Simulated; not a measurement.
Consider vertical energies of changing the electron count of CH₇AlO₂Si, SMILES [CH3][AlH][O][SiH2]O (the DFT code, driven from Python).

Script `ch7alo2si_ip.py`:
```python
'''Vertical ionisation energy of CH7AlO2Si.'''

import dft as az


def energy_of(molecule, charge=0, unpaired=0):
    calc = (
        molecule.calculation()
        .basis(gaussian='6-31G*')
        .functional('r2scan')
    )
    if charge:
        calc = calc.charge(charge)
    if unpaired:
        calc = calc.spin('collinear', total=unpaired)
    return calc.run().report['free_energy_ev']

ch7alo2si = (
    az.Crystal.molecule()
    .atom('C', (-2.2293, -0.1643, -0.5658))
    .atom('Al', (-0.4442, 0.5592, -0.9273))
    .atom('O', (0.5314, 1.2364, 0.4447))
    .atom('Si', (1.4768, -0.0958, 1.1313))
    .atom('O', (2.6255, -0.6528, 0.0357))
    .atom('H', (-2.2293, -0.9278, 0.1619))
    .atom('H', (-2.8795, 0.7044, -0.1729))
    .atom('H', (-2.6797, -0.4791, -1.5301))
    .atom('H', (0.179, 0.5061, -2.3554))
    .atom('H', (0.48, -1.2102, 1.4632))
    .atom('H', (2.0239, 0.3153, 2.4153))
    .atom('H', (3.2225, 0.1535, -0.0664))
)

# total-energy differences at one geometry
parent = energy_of(ch7alo2si, 0, 0)
cation = energy_of(ch7alo2si, 1, 1)
print(f'E(N)   = {parent:.5f} eV')
print(f'E(N-1) = {cation:.5f} eV  (1 unpaired)')
print(f'vertical ionisation energy {cation - parent:.3f} eV')
```

What does it cost to change the electron count at this fixed geometry?

At this unrelaxed geometry removing an electron costs 9.45 eV.

What the script printed:

```console
$ python ch7alo2si_ip.py
E(N)   = -19717.36115 eV
E(N-1) = -19707.90730 eV  (1 unpaired)
vertical ionisation energy 9.454 eV
```

Notes:
- Total energies depend on the basis set; only differences at equal settings carry meaning.
- The geometry is a force-field or estimated start, not a minimum of this method, and the basis set is short of its limit. All parts are taken at fixed geometry, without zero-point energy. At an unrelaxed start these energies can be a whole eV from those at the minimum, and a small affinity can change sign.
- Run time: 27 s on 1 thread of Arm Neoverse V2 (shared host), peak memory 0.31 GiB.
